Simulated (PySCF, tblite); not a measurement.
**C₃H₉GeN₃: geometry, infrared bands and NMR shifts**

What infrared bands and NMR shifts should C₃H₉GeN₃ (`CN[CH2][Ge@@H]([NH2])[C]#N`) show?

The runs use tblite 0.8.0 and PySCF 2.14.0, with density-fitted response routines of our own; the level of theory stands in each step. All values are computed, except where a source is named. Atoms count from 0, in the outputs and in this text.

### Step 1. The molecule as given

16 atoms, charge 0, multiplicity 1; geometry from: force field or distance geometry start.

Bonds of the start (Å): C0–N1 1.48, N1–C2 1.45, C2–Ge3 1.96, Ge3–N4 1.88, Ge3–C5 1.89, C5–N6 1.16, C0–H7 1.11, C0–H8 1.11, C0–H9 1.11, N1–H10 1.04, C2–H11 1.11, C2–H12 1.10, Ge3–H13 1.55, N4–H14 1.04, N4–H15 1.04.

### Step 2. Relaxing the molecule with GFN2-xTB

Job settings and geometry (Å):

```
{"job": {"kind": "relax", "xc": "GFN2-xTB", "basis": "xTB"}, "charge": 0, "multiplicity": 1}
C      2.399300    -0.386500     0.360400
N      1.011900     0.121900     0.406100
C      0.225200    -0.489900    -0.648200
Ge    -1.637300     0.102800    -0.499700
N     -2.294100    -0.372000     1.198000
C     -1.741300     1.973200    -0.713900
N     -1.795600     3.124700    -0.849100
H      2.865900    -0.147400    -0.616500
H      2.995200     0.097500     1.161800
H      2.404600    -1.482100     0.540500
H      1.050200     1.148300     0.245700
H      0.227800    -1.597800    -0.565900
H      0.594600    -0.184000    -1.641400
H     -2.482600    -0.597200    -1.589300
H     -1.674800     0.096600     1.895900
H     -2.156600    -1.399200     1.304300
```

Command:

```sh
OMP_NUM_THREADS=1 python probes_run.py task.json out
```

The driver reads the jobs from task.json and runs them one after another.

Standard output:

```text
step      E/eV     max force
  0    -588.36082    2.496
  1    -588.32843    7.044
  2    -588.51490    0.614
  3    -588.53424    0.353
  4    -588.55359    0.394
  5    -588.56525    0.360
  6    -588.58151    0.302
  7    -588.59038    0.245
  8    -588.60112    0.304
  9    -588.60879    0.269
 10    -588.61307    0.159
 11    -588.61538    0.154
 12    -588.61805    0.148
 13    -588.62226    0.243
 14    -588.62704    0.231
 15    -588.63053    0.122
 16    -588.63242    0.091
 17    -588.63389    0.102
 18    -588.63575    0.151
 19    -588.63738    0.124
 20    -588.63860    0.078
 21    -588.63960    0.087
 22    -588.64068    0.095
 23    -588.64168    0.090
 24    -588.64235    0.056
 25    -588.64274    0.047
 26    -588.64309    0.053
 27    -588.64353    0.078
 28    -588.64404    0.082
 29    -588.64449    0.060
 30    -588.64482    0.037
 31    -588.64506    0.036
 32    -588.64528    0.039
 33    -588.64546    0.033
 34    -588.64559    0.029
 35    -588.64569    0.029
 36    -588.64580    0.031
 37    -588.64594    0.040
 38    -588.64608    0.036
 39    -588.64620    0.029
 40    -588.64631    0.025
 41    -588.64643    0.036
 42    -588.64656    0.046
 43    -588.64667    0.035
 44    -588.64672    0.014
 45    -588.64674    0.013
 46    -588.64677    0.016
 47    -588.64680    0.025
 48    -588.64684    0.025
 49    -588.64689    0.019
 50    -588.64695    0.020
 51    -588.64703    0.023
 52    -588.64713    0.035
 53    -588.64723    0.031
 54    -588.64732    0.024
 55    -588.64742    0.025
 56    -588.64755    0.031
 57    -588.64773    0.042
 58    -588.64793    0.039
 59    -588.64810    0.036
 60    -588.64820    0.021
 61    -588.64824    0.017
 62    -588.64827    0.013
 63    -588.64829    0.011
 64    -588.64831    0.013
 65    -588.64833    0.015
 66    -588.64835    0.010
 67    -588.64836    0.006
```

Along the way: (not every step is listed) (the energy doesn't fall at every step)

```tsv
step	energy from step 0 (eV)	largest force (eV/Å)
0	0.0000	2.4957
1	0.0324	7.0437
2	-0.1541	0.6143
3	-0.1734	0.3533
4	-0.1928	0.3943
5	-0.2044	0.3595
6	-0.2207	0.3017
7	-0.2296	0.2452
8	-0.2403	0.3042
13	-0.2614	0.2429
18	-0.2749	0.1507
23	-0.2809	0.0898
28	-0.2832	0.0824
33	-0.2846	0.0333
38	-0.2853	0.0362
43	-0.2858	0.0346
48	-0.2860	0.0248
53	-0.2864	0.0313
58	-0.2871	0.0390
62	-0.2875	0.0128
63	-0.2875	0.0109
64	-0.2875	0.0127
65	-0.2875	0.0153
66	-0.2875	0.0099
67	-0.2875	0.0062
```

Close pairs (by a distance rule), those that changed most:

```tsv
bond	before (Å)	after (Å)	change (Å)
Ge3–N4	1.881	1.810	-0.071
C2–Ge3	1.960	2.002	+0.042
Ge3–C5	1.885	1.927	+0.042
Ge3–H13	1.547	1.509	-0.037
N4–H14	1.044	1.012	-0.032
N4–H15	1.042	1.011	-0.031
C0–N1	1.478	1.450	-0.028
C0–H8	1.110	1.089	-0.021
```

The end geometry stands in the next job.

### Step 3. Harmonic vibrations with GFN2-xTB

Job settings and geometry (Å):

```
{"job": {"kind": "ir", "xc": "GFN2-xTB", "basis": "xTB"}, "charge": 0, "multiplicity": 1}
C      2.411025    -0.331764     0.365500
N      1.015725     0.062801     0.334510
C      0.284130    -0.516834    -0.776514
Ge    -1.630357    -0.009599    -0.482097
N     -2.272595    -0.317843     1.181936
C     -1.682382     1.908545    -0.663179
N     -1.645238     3.044664    -0.801891
H      2.951437    -0.083225    -0.559383
H      2.901423     0.161936     1.202775
H      2.466186    -1.410782     0.515812
H      0.961649     1.077826     0.267446
H      0.384700    -1.604079    -0.723200
H      0.662123    -0.202839    -1.759619
H     -2.637702    -0.566928    -1.458304
H     -1.720729     0.081264     1.930769
H     -2.456994    -1.284200     1.414028
```

Standard output:

```text
mode    cm-1     km/mol
  1      42.1      4.75
  2      78.4      5.53
  3      80.7      3.50
  4     123.0      3.83
  5     150.4     15.99
  6     173.4     21.83
  7     210.8     14.66
  8     245.0      5.53
  9     312.1      4.28
 10     314.9      5.14
 11     343.2      1.39
 12     461.7     23.92
 13     560.5    198.87
 14     585.5     39.30
 15     629.6     92.14
 16     656.2    113.64
 17     684.8    110.54
 18     759.4     62.73
 19     802.4    124.30
 20     857.7     64.23
 21     982.4      3.65
 22    1071.0     26.75
 23    1126.0      3.44
 24    1155.1     12.99
 25    1216.9     33.47
 26    1247.2      3.66
 27    1399.3     14.33
 28    1420.7     10.61
 29    1466.7      4.94
 30    1486.3     28.02
 31    1487.7      8.21
 32    1497.2      5.16
 33    1929.6    415.72
 34    2338.6     36.70
 35    2836.7     60.21
 36    2873.9     97.83
 37    2943.2     37.53
 38    2999.6     36.59
 39    3021.7     35.65
 40    3314.3     12.36
 41    3407.2      3.43
 42    3435.3      0.39
```

Which atoms move in the most intense modes:

```tsv
cm⁻¹	km/mol	atoms
560	198.9	N4 43 %, H14 24 %, H15 15 %, H13 12 %
630	92.1	H13 59 %, N4 13 %
656	113.6	H13 50 %, C2 21 %
685	110.5	H15 37 %, N4 30 %, H13 14 %, H14 11 %
802	124.3	H14 35 %, H15 29 %, H13 17 %, N4 12 %
858	64.2	H10 50 %, N1 12 %
1930	415.7	H13 99 %
2874	97.8	H7 92 %
```

### Step 4. Shielding tensors: PBE0/pcSseg-1

Settings changed since step 3:

```diff
@@ -1,2 +1,2 @@
-{"job": {"kind": "ir", "xc": "GFN2-xTB", "basis": "xTB"}, "charge": 0, "multiplicity": 1}
+{"job": {"kind": "nmr", "xc": "PBE0", "basis": "pcSseg-1"}, "charge": 0, "multiplicity": 1}
 C      2.411025    -0.331764     0.365500
```

With the program's defaults for keys left out, this is: GIAO PBE0/pcSseg-1 NMR shielding, non-relativistic, gas phase.

Standard output:

```text
coarse grid: 60568 points
cycle   1  E = -2360.0101977859  dE = -3.024e-02  |g| = 1.030e+00  |ddm| = 3.678e+00
cycle   2  E = -2359.8355418473  dE =  1.747e-01  |g| = 1.355e+00  |ddm| = 1.384e+00
cycle   3  E = -2360.1005877517  dE = -2.650e-01  |g| = 3.789e-01  |ddm| = 9.837e-01
cycle   4  E = -2360.1292380041  dE = -2.865e-02  |g| = 1.084e-01  |ddm| = 2.391e-01
cycle   5  E = -2360.1313386965  dE = -2.101e-03  |g| = 2.692e-02  |ddm| = 7.449e-02
cycle   6  E = -2360.1314846715  dE = -1.460e-04  |g| = 5.979e-03  |ddm| = 2.285e-02
cycle   7  E = -2360.1314911013  dE = -6.430e-06  |g| = 1.250e-03  |ddm| = 6.085e-03
final grid: 127992 points
cycle   8  E = -2360.1314893295  dE =  1.661e-07  |g| = 1.592e-03  |ddm| = 3.385e-03
cycle   9  E = -2360.1314887193  dE =  6.103e-07  |g| = 2.273e-03  |ddm| = 3.511e-03
cycle  10  E = -2360.1314899393  dE = -1.220e-06  |g| = 1.768e-04  |ddm| = 2.053e-03
cycle  11  E = -2360.1314899457  dE = -6.366e-09  |g| = 6.097e-05  |ddm| = 1.538e-04
cycle  12  E = -2360.1314899465  dE = -7.603e-10  |g| = 1.602e-05  |ddm| = 4.189e-05
converged SCF energy = -2360.1314899465

GIAO shielding tensors (ppm)
atom      isotropic    diamagn.    paramagn.     s11        s22        s33       span
  0 C      143.569     244.581    -101.012    118.893    126.349    185.465     66.571
  1 N      233.383     322.815     -89.432    195.707    225.446    278.995     83.287
  2 C      137.518     252.977    -115.458    113.866    132.571    166.118     52.252
  3 Ge    1402.625    2754.046   -1351.421   1248.172   1422.207   1537.496    289.324
  4 N      264.529     319.637     -55.108    231.893    265.505    296.189     64.296
  5 C       62.606     264.489    -201.883    -54.352    -48.899    291.070    345.422
  6 N      -89.202     338.146    -427.348   -300.253   -276.149    308.795    609.048
  7 H       29.159      29.059       0.100     24.788     26.931     35.757     10.969
  8 H       28.678      29.088      -0.409     24.067     26.134     35.834     11.767
  9 H       29.379      29.717      -0.337     25.069     27.406     35.663     10.593
 10 H       31.493      37.092      -5.598     21.196     33.628     39.656     18.461
 11 H       29.579      32.919      -3.340     25.810     28.941     33.985      8.175
 12 H       28.965      32.120      -3.155     25.200     27.268     34.426      9.226
 13 H       26.664      26.747      -0.084     20.560     20.801     38.629     18.069
 14 H       30.827      32.965      -2.138     22.420     27.491     42.569     20.149
 15 H       31.902      30.913       0.989     23.964     26.404     45.339     21.375
```

It took 53 s on 1 thread of Arm Neoverse N1, shared host; peak memory 0.98 GiB.

Shifts follow as δ = σ(reference) − σ, with reference shieldings (ppm) from runs at the same level and on the same kind of geometry: 1H TMS 31.72, 13C TMS 186.9, 15N NH3 267.7, 73Ge GeMe4 1331. The references are single molecules in the gas phase, so shifts against H2O, NH3, PH3, H3PO4 or CFCl3 are not on the usual liquid scales and can be off by tens of ppm. Atoms listed in one row are averaged.

```tsv
atoms	environment	σ (ppm)	δ (ppm)
C5	nitrile carbon	62.6	124.3
C2	sp3 CH2 bonded to Ge and N	137.5	49.4
C0	methyl carbon bonded to N	143.6	43.4
H13	hydrogen on a germanium bonded to 2 C, N	26.66	5.05
H12	hydrogen on an sp3 CH2 bonded to Ge and N	28.96	2.75
H7, H8, H9	hydrogen on a methyl carbon bonded to N	29.07	2.64
H11	hydrogen on an sp3 CH2 bonded to Ge and N	29.58	2.14
H14, H15	hydrogen on a nitrogen bonded to Ge	31.36	0.35
H10	hydrogen on an amine nitrogen	31.49	0.22
N6	nitrile nitrogen	-89.2	356.9
N1	amine nitrogen	233.4	34.3
N4	nitrogen bonded to Ge, 2 H	264.5	3.2
Ge3	germanium bonded to 2 C, N, H	1403	-72
```

Charges from the same density, by scheme (e):

```tsv
atoms	Mulliken	IAO	Hirshfeld	ESP fit
C0	-0.10	-0.30	-0.07	-0.34
N1	-0.54	-0.41	-0.17	-0.46
C2	-0.33	-0.40	-0.11	-0.24
Ge3	0.88	0.91	0.45	0.42
N4	-0.65	-0.79	-0.32	-0.89
C5	-0.20	-0.14	-0.04	0.25
N6	-0.24	-0.21	-0.21	-0.43
```

Mayer bond orders: C0–N1 0.99, N1–C2 0.96, C2–Ge3 0.89, Ge3–N4 1.02, Ge3–C5 0.75, C5–N6 2.96.

### Step 5. Outcome

```
                                                              quantity                                   value
                             strongest single infrared mode (GFN2-xTB)                   1930 cm⁻¹, 416 km/mol
                                          zero-point energy (GFN2-xTB)                           75.4 kcal/mol
                                13C shifts against TMS (PBE0/pcSseg-1)                   124.3, 49.4, 43.4 ppm
1H shifts against TMS (PBE0/pcSseg-1, means over atoms taken as alike)  5.05, 2.75, 2.64, 2.14, 0.35, 0.22 ppm
                                15N shifts against NH3 (PBE0/pcSseg-1)                    356.9, 34.3, 3.2 ppm
                             73Ge shifts against GeMe4 (PBE0/pcSseg-1)                                 -72 ppm
```

**Reading.** Relaxing lowered the energy by 0.288 eV in 67 steps; the close pair that moved most is Ge3–N4, from 1.881 to 1.810 Å. All 42 modes are real, so the xTB geometry is a minimum. The strongest single mode, at 1930 cm⁻¹, moves mainly H13. Unscaled tight-binding wavenumbers are off by several per cent, some by more. Its intensities can rank the bands wrongly. The most deshielded carbon is C5 (nitrile carbon), at 124.3 ppm: C≡N carbons fall here, among the sp2 signals but without a proton. At PBE0/pcSseg-1: The widest tensor belongs to N6: span 609 ppm, with a paramagnetic part of -427 ppm. Spin-orbit coupling is left out, which matters for shieldings and couplings at and beside the heavy atoms.
